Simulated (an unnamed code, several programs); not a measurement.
Ga2BiAs, ordered on the zincblende lattice (R3m) with 4 atoms a cell, relaxed with PBE in the unnamed code (plane waves, PAW): it is trigonal, R3m (No. 160); a = 4.309 Å, c = 21.283 Å in the conventional setting, 28.51 Å³ an atom. As has 4 Ga at 2.49–2.59 Å; Bi has 4 Ga at 2.71–2.80 Å; Ga has 3 As at 2.59 Å and 1 Bi at 2.80 Å; Ga has 1 As at 2.49 Å and 3 Bi at 2.71 Å. The cell was then scaled with its shape and fractional coordinates held, which makes it stiffer than a relaxed compression. The structure was generated, not taken from experiment, and needn't be the ground state; spin polarisation is off.

```tsv
V (Å³/atom)	E (meV/atom)
26.801	16.31
27.657	3.87
28.512	0.00
30.223	12.61
```

(1) Pass a cubic E = c₀ + c₁u + c₂u² + c₃u³, with u = V − 28.298 Å³, through these points.

(2) Where is the minimum, and what bulk modulus follows?

(3) Predict the energy and the pressure at the withheld volume, 29.367 Å³.

## Answers

(1) c₀ = 0.24, c₁ = -2.207, c₂ = 5.167, c₃ = -0.3542 (meV and Å³).

(2) dE/du = 0 at u = +0.218, so V₀ = 28.52 Å³. B = V₀ d²E/dV² = 28.52 × (2c₂ + 6c₃u) = 28.52 × 9.869 = 281 meV/Å³, and 1 meV/Å³ is 0.16022 GPa: 45 GPa. A third-order Birch-Murnaghan fit to all five points gives 28.52 Å³ and 45 GPa.

(3) With u = +1.069: E ≈ 3.35 meV and P = −dE/dV ≈ -1.22 GPa. The run gives 3.30 meV and, from its stress, -1.21 GPa.

Cost: 5 of the runs behind this (PBE single point; inputs of 4 atoms) took 5.4 to 6.6 s of wall time each (median 5.7 s), on 2 threads of Arm Neoverse V1. Launch command: `dft run input.yaml --threads 2 --pin off --max-ram 2764MiB --backend cpu --events-out ev --progress --plain --runs-dir out`. The hosts were shared with other jobs. The unnamed code was a development build.
